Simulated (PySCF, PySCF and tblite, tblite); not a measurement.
# C5H4O3S: a path driven as rotation about a bond, and NMR exchange

How fast is rotation about a bond in C5H4O3S (`O=C(O)c1ccc(S)o1`), and when do the exchanging lines merge?

Programs: PySCF 2.14.0 with density-fitted response routines of our own, and tblite 0.8.0. All values are computed, except where a source is named. Atoms count from 0 throughout.

## Step 1: The starting structure

13 atoms, charge 0, multiplicity 1; geometry from: force field or distance geometry start.

Bonds of the start (Å): C1–C3 1.44, C1–O2 1.34, C3–C4 1.39, C3–O8 1.37, C4–C5 1.41, C4–H10 1.08, C5–C6 1.38, C5–H11 1.08, C6–O8 1.36, C6–S7 1.74, O0–C1 1.22, O2–H9 0.99, S7–H12 1.34.

## Step 2: GFN2-xTB relaxation, start minimum

Job settings and geometry (Å):

```
{"job": {"xc": "GFN2-xTB", "basis": "xTB", "kind": "relax"}, "charge": 0, "multiplicity": 1}
O     -2.976900    -0.165200    -0.022500
C     -1.933100     0.456400    -0.048800
O     -1.918100     1.798600    -0.095200
C     -0.599900    -0.089900    -0.011400
C     -0.171300    -1.411600     0.066200
C      1.240200    -1.376000     0.067400
C      1.609200    -0.043400     0.011100
S      3.209700     0.647100     0.003200
O      0.495600     0.728500    -0.028400
H     -2.881600     2.031700    -0.112900
H     -0.813800    -2.282900     0.089600
H      1.918600    -2.220500     0.114900
H      2.817000     1.927700    -0.051000
```

Started as:

```bash
$ OMP_NUM_THREADS=1 python ens_run.py task.json out
```

This one command runs the whole study; its stages follow in the order run.

Log:

```text
step      E/eV     max force
  0    -766.86050    1.414
  1    -766.90977    0.706
  2    -766.92341    0.525
  3    -766.93521    0.368
  4    -766.94262    0.269
  5    -766.94786    0.200
  6    -766.95180    0.222
  7    -766.95414    0.142
  8    -766.95541    0.095
  9    -766.95653    0.080
 10    -766.95732    0.074
 11    -766.95789    0.071
 12    -766.95844    0.076
 13    -766.95913    0.082
 14    -766.95986    0.077
 15    -766.96039    0.062
 16    -766.96069    0.037
 17    -766.96095    0.042
 18    -766.96120    0.037
 19    -766.96137    0.027
 20    -766.96143    0.017
 21    -766.96147    0.016
 22    -766.96151    0.023
 23    -766.96157    0.027
 24    -766.96165    0.024
 25    -766.96172    0.020
 26    -766.96178    0.019
 27    -766.96184    0.030
 28    -766.96190    0.028
 29    -766.96196    0.023
 30    -766.96202    0.021
 31    -766.96207    0.021
 32    -766.96212    0.023
 33    -766.96215    0.013
 34    -766.96216    0.009
 35    -766.96217    0.006
 36    -766.96217    0.008
 37    -766.96218    0.006
 38    -766.96218    0.004
 39    -766.96218    0.001
```

Gain 0.102 eV; displacement 0.06 Å root mean square.

## Step 3: Relaxed scan, rotation

Job settings and geometry (Å):

```
{"job": {"xc": "GFN2-xTB", "basis": "xTB", "coordinate": [["t", [0, 1, 2, 9], 0.5], ["t", [3, 1, 2, 9], 0.5]], "kind": "drive"}, "charge": 0, "multiplicity": 1}
O     -2.919924    -0.203636    -0.022897
C     -1.910896     0.458512    -0.040353
O     -1.919340     1.799697    -0.097009
C     -0.567320    -0.099123    -0.002686
C     -0.161248    -1.412697     0.057516
C      1.242977    -1.399749     0.070932
C      1.596892    -0.073356     0.017777
S      3.168052     0.678929     0.001332
O      0.520842     0.717192    -0.026797
H     -2.834852     2.118234    -0.119978
H     -0.808135    -2.264655     0.087699
H      1.910069    -2.234752     0.113182
H      2.678495     1.915891    -0.056447
```

Log:

```text
point  coordinate     E/eV
  0    -75.600     -766.93029
  1    -61.000     -766.84511
  2    -46.200     -766.72391
  3    -31.100     -766.59422
  4    -15.700     -766.48782
  5     -0.200     -766.43262
  6     15.300     -766.44398
  7     30.700     -766.50594
  8     45.800     -766.58982
  9     60.600     -766.67347
 10     75.400     -766.73026
 11     90.000     -766.74906
```

The highest point is number 5, 11.5 kcal/mol above the first.

## Step 4: Nudged elastic band, leg 1

Changed since step 3:

```diff
@@ -1,2 +1,2 @@
-{"job": {"xc": "GFN2-xTB", "basis": "xTB", "coordinate": [["t", [0, 1, 2, 9], 0.5], ["t", [3, 1, 2, 9], 0.5]], "kind": "drive"}, "charge": 0, "multiplicity": 1}
+{"job": {"xc": "GFN2-xTB", "basis": "xTB", "kind": "neb"}, "charge": 0, "multiplicity": 1}
 O     -2.919924    -0.203636    -0.022897
```

Log:

```text
image   E - E0 / eV
  0       0.0000
  1       0.0665
  2       0.3738
  3       0.5339
  4       0.3590
  5       0.2298
  6       0.2079
```

The highest point is number 3, 12.3 kcal/mol above the first.

## Step 5: Saddle search, leg 1

Job settings and geometry (Å):

```
{"job": {"xc": "GFN2-xTB", "basis": "xTB", "kind": "saddle"}, "charge": 0, "multiplicity": 1}
O     -2.955973    -0.355781    -0.164538
C     -1.996016     0.366660    -0.188720
O     -2.103410     1.714906    -0.417998
C     -0.632041    -0.122760    -0.050526
C     -0.185279    -1.420962     0.067961
C      1.214385    -1.363604     0.128778
C      1.531216    -0.028453     0.043621
S      3.090145     0.747150     0.058506
O      0.434226     0.728873    -0.059238
H     -2.093943     2.224768     0.396324
H     -0.811625    -2.287929     0.099114
H      1.906588    -2.174406     0.216012
H      2.601726     1.971537    -0.129295
```

Log:

```text
step      E/eV     max force
  0    -766.42825   0.0549
  1    -766.43059   0.0420
  2    -766.43061   0.0014
lowest wavenumbers (cm-1): -577.7 72.4 115.0 127.0 234.3 248.1
```

Point group C1; 1 imaginary mode, 578i cm⁻¹, carried by H9. Steps downhill from it reached both ends.

## Step 6: Shieldings, start: PBE0/pcSseg-1

Job settings and geometry (Å):

```
{"job": {"kind": "nmr", "xc": "PBE0", "basis": "pcSseg-1", "pop": false}, "charge": 0, "multiplicity": 1}
O     -2.919924    -0.203636    -0.022897
C     -1.910896     0.458512    -0.040353
O     -1.919340     1.799697    -0.097009
C     -0.567320    -0.099123    -0.002686
C     -0.161248    -1.412697     0.057516
C      1.242977    -1.399749     0.070932
C      1.596892    -0.073356     0.017777
S      3.168052     0.678929     0.001332
O      0.520842     0.717192    -0.026797
H     -2.834852     2.118234    -0.119978
H     -0.808135    -2.264655     0.087699
H      1.910069    -2.234752     0.113182
H      2.678495     1.915891    -0.056447
```

Log:

```text
coarse grid: 12792 points
cycle   1  E = -815.8646711464  dE =  2.047e+00  |g| = 9.962e-01  |ddm| = 3.736e+00
cycle   2  E = -815.4610157932  dE =  4.037e-01  |g| = 1.762e+00  |ddm| = 2.502e+00
cycle   3  E = -816.0323853293  dE = -5.714e-01  |g| = 3.298e-01  |ddm| = 1.874e+00
cycle   4  E = -816.0514316325  dE = -1.905e-02  |g| = 9.545e-02  |ddm| = 2.959e-01
cycle   5  E = -816.0528803146  dE = -1.449e-03  |g| = 2.403e-02  |ddm| = 7.345e-02
cycle   6  E = -816.0529891960  dE = -1.089e-04  |g| = 1.087e-02  |ddm| = 2.780e-02
cycle   7  E = -816.0530127061  dE = -2.351e-05  |g| = 3.374e-03  |ddm| = 1.087e-02
cycle   8  E = -816.0530150473  dE = -2.341e-06  |g| = 7.025e-04  |ddm| = 3.299e-03
final grid: 122904 points
cycle   9  E = -816.1373428445  dE = -1.636e-05  |g| = 1.447e-02  |ddm| = 3.858e-02
cycle  10  E = -816.1372725177  dE =  7.033e-05  |g| = 2.418e-02  |ddm| = 2.780e-02
cycle  11  E = -816.1373801788  dE = -1.077e-04  |g| = 2.458e-03  |ddm| = 1.873e-02
cycle  12  E = -816.1373813379  dE = -1.159e-06  |g| = 3.609e-04  |ddm| = 2.063e-03
cycle  13  E = -816.1373813561  dE = -1.819e-08  |g| = 1.813e-04  |ddm| = 4.062e-04
cycle  14  E = -816.1373813621  dE = -5.983e-09  |g| = 6.625e-05  |ddm| = 2.014e-04
cycle  15  E = -816.1373813629  dE = -8.649e-10  |g| = 1.625e-05  |ddm| = 6.578e-05
converged SCF energy = -816.1373813629

GIAO shielding tensors (ppm)
atom      isotropic    diamagn.    paramagn.     s11        s22        s33       span
  0 O      -57.638     401.583    -459.221   -240.740   -200.853    268.678    509.419
  1 C       25.443     243.543    -218.099    -70.512     69.857     76.985    147.496
  2 O      137.425     390.805    -253.381      2.727    158.845    250.701    247.974
  3 C       37.878     254.118    -216.241    -19.620     41.106     92.148    111.768
  4 C       54.779     251.283    -196.504    -32.308     36.076    160.568    192.876
  5 C       72.762     254.160    -181.398     -7.273     68.965    156.593    163.866
  6 C       30.130     259.385    -229.255    -41.428     41.784     90.034    131.462
  7 S      533.519    1053.309    -519.790    280.661    503.787    816.109    535.448
  8 O       27.995     400.081    -372.087    -74.137    -41.378    199.499    273.636
  9 H       25.710      28.758      -3.047     20.930     22.233     33.968     13.039
 10 H       24.017      32.261      -8.244     21.639     24.464     25.949      4.309
 11 H       25.230      31.690      -6.460     22.298     25.507     27.885      5.586
 12 H       27.271      27.868      -0.596     20.207     26.568     35.039     14.832
```

Wall time 54 s (1 thread of AMD EPYC, shared host); peak memory 0.82 GiB.

Key values: HOMO -6.54 eV, LUMO -1.35 eV; dipole 1.94 D.

## Step 7: Shieldings, saddle of leg 1: PBE0/pcSseg-1

Job settings and geometry (Å):

```
{"job": {"kind": "nmr", "xc": "PBE0", "basis": "pcSseg-1", "pop": false}, "charge": 0, "multiplicity": 1}
O     -2.972153    -0.324913    -0.161688
C     -1.993909     0.370630    -0.191639
O     -2.062439     1.724237    -0.413329
C     -0.637139    -0.141843    -0.063092
C     -0.182498    -1.436762     0.064118
C      1.217145    -1.369385     0.131877
C      1.525760    -0.032727     0.041070
S      3.070165     0.770796     0.060673
O      0.424445     0.715067    -0.071950
H     -2.056117     2.229428     0.404102
H     -0.797721    -2.311764     0.098517
H      1.913159    -2.175664     0.230367
H      2.551304     1.982901    -0.129027
```

Log:

```text
coarse grid: 12792 points
cycle   1  E = -815.8300923872  dE =  2.039e+00  |g| = 1.028e+00  |ddm| = 3.718e+00
cycle   2  E = -815.3377963892  dE =  4.923e-01  |g| = 1.892e+00  |ddm| = 2.651e+00
cycle   3  E = -816.0136452802  dE = -6.758e-01  |g| = 3.225e-01  |ddm| = 2.011e+00
cycle   4  E = -816.0318673959  dE = -1.822e-02  |g| = 1.027e-01  |ddm| = 3.224e-01
cycle   5  E = -816.0335472978  dE = -1.680e-03  |g| = 2.394e-02  |ddm| = 8.241e-02
cycle   6  E = -816.0336546924  dE = -1.074e-04  |g| = 1.093e-02  |ddm| = 2.741e-02
cycle   7  E = -816.0336773204  dE = -2.263e-05  |g| = 3.684e-03  |ddm| = 1.086e-02
cycle   8  E = -816.0336800702  dE = -2.750e-06  |g| = 8.553e-04  |ddm| = 3.618e-03
final grid: 122904 points
cycle   9  E = -816.1187075835  dE = -1.438e-05  |g| = 1.512e-02  |ddm| = 3.940e-02
cycle  10  E = -816.1186195151  dE =  8.807e-05  |g| = 2.637e-02  |ddm| = 3.041e-02
cycle  11  E = -816.1187482600  dE = -1.287e-04  |g| = 2.796e-03  |ddm| = 2.063e-02
cycle  12  E = -816.1187497325  dE = -1.472e-06  |g| = 3.737e-04  |ddm| = 2.421e-03
cycle  13  E = -816.1187497516  dE = -1.912e-08  |g| = 2.002e-04  |ddm| = 4.813e-04
cycle  14  E = -816.1187497593  dE = -7.672e-09  |g| = 6.615e-05  |ddm| = 2.185e-04
cycle  15  E = -816.1187497602  dE = -8.868e-10  |g| = 1.503e-05  |ddm| = 6.686e-05
converged SCF energy = -816.1187497602

GIAO shielding tensors (ppm)
atom      isotropic    diamagn.    paramagn.     s11        s22        s33       span
  0 O     -146.618     401.622    -548.240   -423.429   -295.265    278.840    702.269
  1 C       23.425     243.221    -219.796    -77.318     68.593     78.999    156.318
  2 O      191.906     392.552    -200.645    100.205    216.940    258.573    158.368
  3 C       34.852     256.118    -221.267    -21.443     36.607     89.391    110.834
  4 C       54.186     251.890    -197.704    -32.223     33.480    161.303    193.526
  5 C       71.775     254.220    -182.445     -7.867     67.485    155.707    163.574
  6 C       29.675     259.726    -230.051    -42.168     40.306     90.885    133.053
  7 S      532.119    1053.549    -521.430    278.371    503.460    814.527    536.157
  8 O       26.211     400.883    -374.672    -74.971    -41.720    195.324    270.296
  9 H       28.398      31.446      -3.049     22.566     24.302     38.326     15.760
 10 H       23.976      32.350      -8.373     21.639     24.509     25.782      4.143
 11 H       25.202      31.802      -6.600     22.258     25.445     27.905      5.647
 12 H       27.285      28.135      -0.850     20.282     26.535     35.039     14.757
```

Run time: 53 s. Hardware: 1 thread of AMD EPYC, shared host; peak memory 0.83 GiB.

In short: HOMO -6.65 eV, LUMO -1.66 eV; dipole 3.74 D.

## Step 8: Shieldings, end: PBE0/pcSseg-1

Job settings and geometry (Å):

```
{"job": {"kind": "nmr", "xc": "PBE0", "basis": "pcSseg-1", "pop": false}, "charge": 0, "multiplicity": 1}
O     -3.031505    -0.386883    -0.137707
C     -2.077503     0.341430    -0.112625
O     -2.202932     1.680611    -0.159053
C     -0.698525    -0.151798    -0.030241
C     -0.212734    -1.433921     0.028976
C      1.189287    -1.335140     0.094039
C      1.468714     0.006762     0.070068
S      3.000683     0.837381     0.120487
O      0.344738     0.737374    -0.004674
H     -1.343367     2.123294    -0.129755
H     -0.805501    -2.324676     0.024327
H      1.903282    -2.129587     0.150029
H      2.463021     2.054802     0.052576
```

Log:

```text
coarse grid: 12792 points
cycle   1  E = -815.8473171757  dE =  2.045e+00  |g| = 1.017e+00  |ddm| = 3.713e+00
cycle   2  E = -815.3234193525  dE =  5.239e-01  |g| = 1.922e+00  |ddm| = 2.766e+00
cycle   3  E = -816.0249641266  dE = -7.015e-01  |g| = 3.434e-01  |ddm| = 2.180e+00
cycle   4  E = -816.0453969180  dE = -2.043e-02  |g| = 1.066e-01  |ddm| = 3.279e-01
cycle   5  E = -816.0472324449  dE = -1.836e-03  |g| = 2.379e-02  |ddm| = 8.554e-02
cycle   6  E = -816.0473568322  dE = -1.244e-04  |g| = 8.677e-03  |ddm| = 2.937e-02
cycle   7  E = -816.0473716495  dE = -1.482e-05  |g| = 3.901e-03  |ddm| = 1.010e-02
cycle   8  E = -816.0473747675  dE = -3.118e-06  |g| = 8.812e-04  |ddm| = 3.622e-03
final grid: 122904 points
cycle   9  E = -816.1319716475  dE = -1.627e-05  |g| = 1.494e-02  |ddm| = 4.115e-02
cycle  10  E = -816.1318964579  dE =  7.519e-05  |g| = 2.497e-02  |ddm| = 2.957e-02
cycle  11  E = -816.1320115749  dE = -1.151e-04  |g| = 2.461e-03  |ddm| = 1.974e-02
cycle  12  E = -816.1320127110  dE = -1.136e-06  |g| = 3.776e-04  |ddm| = 2.158e-03
cycle  13  E = -816.1320127323  dE = -2.132e-08  |g| = 1.705e-04  |ddm| = 4.439e-04
cycle  14  E = -816.1320127376  dE = -5.310e-09  |g| = 6.690e-05  |ddm| = 1.995e-04
cycle  15  E = -816.1320127385  dE = -8.979e-10  |g| = 1.657e-05  |ddm| = 6.909e-05
converged SCF energy = -816.1320127385

GIAO shielding tensors (ppm)
atom      isotropic    diamagn.    paramagn.     s11        s22        s33       span
  0 O      -69.910     400.912    -470.822   -318.418   -193.156    301.846    620.264
  1 C       28.853     243.912    -215.060    -66.740     76.504     76.795    143.535
  2 O      147.078     391.343    -244.266    -11.923    220.227    232.928    244.851
  3 C       35.526     260.220    -224.694    -21.656     39.267     88.968    110.624
  4 C       56.798     251.692    -194.894    -28.856     36.774    162.476    191.331
  5 C       71.562     254.288    -182.726     -9.824     69.506    155.005    164.829
  6 C       31.998     259.494    -227.497    -39.602     46.096     89.499    129.101
  7 S      532.112    1053.552    -521.441    280.066    502.831    813.439    533.373
  8 O       40.812     404.362    -363.550    -38.225    -29.587    190.248    228.472
  9 H       24.600      34.374      -9.775     17.052     26.627     30.119     13.066
 10 H       24.098      32.517      -8.419     21.570     24.795     25.929      4.360
 11 H       25.197      31.910      -6.714     22.224     25.368     27.998      5.774
 12 H       27.457      28.339      -0.882     20.424     26.740     35.206     14.782
```

Wall time 54 s (1 thread of AMD EPYC, shared host); peak memory 0.84 GiB.

This run: HOMO -6.77 eV, LUMO -1.52 eV; dipole 4.77 D.

## Step 9: Barriers, rates and exchange

Job settings and geometry (Å):

```
{"job": {"smiles": "O=C(O)c1ccc(S)o1", "charge": 0, "mult": 1, "motion": "rotation", "what": "ester", "atoms": [1, 2], "drives": [{"terms": [["t", [0, 1, 2, 9], 0.5], ["t", [3, 1, 2, 9], 0.5]], "by": 180, "n": 12}], "study": "path", "level": {"kind": "nmr", "xc": "PBE0", "basis": "pcSseg-1"}, "fields": [200, 300, 400], "first": 4, "seed": 317, "kind": "path"}, "charge": 0, "multiplicity": 1}
O     -2.919924    -0.203636    -0.022897
C     -1.910896     0.458512    -0.040353
O     -1.919340     1.799697    -0.097009
C     -0.567320    -0.099123    -0.002686
C     -0.161248    -1.412697     0.057516
C      1.242977    -1.399749     0.070932
C      1.596892    -0.073356     0.017777
S      3.168052     0.678929     0.001332
O      0.520842     0.717192    -0.026797
H     -2.834852     2.118234    -0.119978
H     -0.808135    -2.264655     0.087699
H      1.910069    -2.234752     0.113182
H      2.678495     1.915891    -0.056447
```

Log:

```text
stationary points (kcal/mol above the start)
  n  kind          group   xTB      DFT    lowest mode
  0  minimum      Cs       0.00     0.00      69.2
  1  saddle       C1      12.26    11.63    -577.7
  2  minimum      Cs       4.79     3.22      71.7

GFN2-xTB energies: T/K, barrier G, reaction G (kcal/mol), k forward, k back (1/s)
 150.00    11.19     4.55   0.000307   1.29e+03
 200.00    11.20     4.54       4.84   4.37e+05
 250.00    11.21     4.52   1.66e+03   1.48e+07
 298.15    11.22     4.50   7.37e+04   1.47e+08
 350.00    11.25     4.48   1.38e+06   8.66e+08
 400.00    11.28     4.45   1.15e+07   3.12e+09
 500.00    11.36     4.40   2.27e+08   1.89e+10

PBE0/pcSseg-1 + D3(BJ) energies: T/K, barrier G, reaction G (kcal/mol), k forward, k back (1/s)
 150.00    10.57     2.97    0.00251       52.7
 200.00    10.57     2.96       23.4   3.97e+04
 250.00    10.58     2.94   5.86e+03   2.18e+06
 298.15    10.60     2.92   2.12e+05   2.94e+07
 350.00    10.62     2.90   3.41e+06    2.2e+08
 400.00    10.65     2.87   2.53e+07   9.39e+08
 500.00    10.73     2.82   4.26e+08   7.25e+09
```

Barriers by level (kcal/mol; entropies in cal/(mol K)). Zero-point and thermal terms come from xTB in every row. ΔG‡ leaves symmetry out; the rate counts equivalent paths (a factor of 2); effective ΔG‡, where given, is the barrier that would give that rate by Eyring's equation alone:

| level | ΔE‡ | with zero-point | ΔH‡ | ΔS‡ | ΔG‡ (298 K) | ΔE of reaction | k at 298 K (1/s) | effective ΔG‡ |
| --- | --- | --- | --- | --- | --- | --- | --- | --- |
| GFN2-xTB | 12.26 | 11.19 | 11.10 | -0.4 | 11.22 | 4.80 | 7.4e+04 | 10.81 |
| PBE0/pcSseg-1 + D3(BJ) | 11.63 | 10.57 | 10.48 | -0.4 | 10.60 | 3.22 | 2.1e+05 | 10.19 |

Sites that the driver pairs across this motion, and where their lines would merge (no couplings; faster rotations or exchange between molecules can average them sooner):

| nucleus | sites: shielding (ppm) | proton frequency (MHz) | spread (Hz) | coalescence (K) | lines at 298 K |
| --- | --- | --- | --- | --- | --- |
| 17O | O8: 28.0; O8 (end): 40.8 | 400 | 695 | not given | – |
| 17O | O0: -57.6; O0 (end): -69.9 | 400 | 666 | not given | – |
| 17O | O2: 137.4; O2 (end): 147.1 | 400 | 524 | not given | – |
| 1H | H9: 25.71; H9 (end): 24.60 | 400 | 444 | not given | – |
| 13C | C1: 25.4; C1 (end): 28.9 | 400 | 343 | not given | – |
| 13C | C3: 37.9; C3 (end): 35.5 | 400 | 236 | not given | – |
| 13C | C4: 54.8; C4 (end): 56.8 | 400 | 203 | not given | – |
| 13C | C6: 30.1; C6 (end): 32.0 | 400 | 188 | not given | – |

A dash: the driver gave no coalescence for this row (it judged the minor form too scarce).

Rows that set an atom against itself at the end compare its shielding in the two forms.

Lines of quadrupolar nuclei are broad, so their coalescence could hardly be seen.

## Step 10: Outcome

| quantity | value |
| --- | --- |
| barrier (PBE0/pcSseg-1 + D3(BJ)) | ΔE‡ 11.6, ΔG‡(298 K) 10.6 kcal/mol |
| barrier (GFN2-xTB) | ΔE‡ 12.3 kcal/mol |
| rate at 298 K | 2.1e+05 s⁻¹ |
| end of the path | 3.2 kcal/mol from the start |

What this shows: DFT puts the top 11.6 kcal/mol above the start (xTB: 12.3); the rate from the DFT barrier is 2.1e+05 s⁻¹ at 298 K. An error of 1.4 kcal/mol changes that rate tenfold.
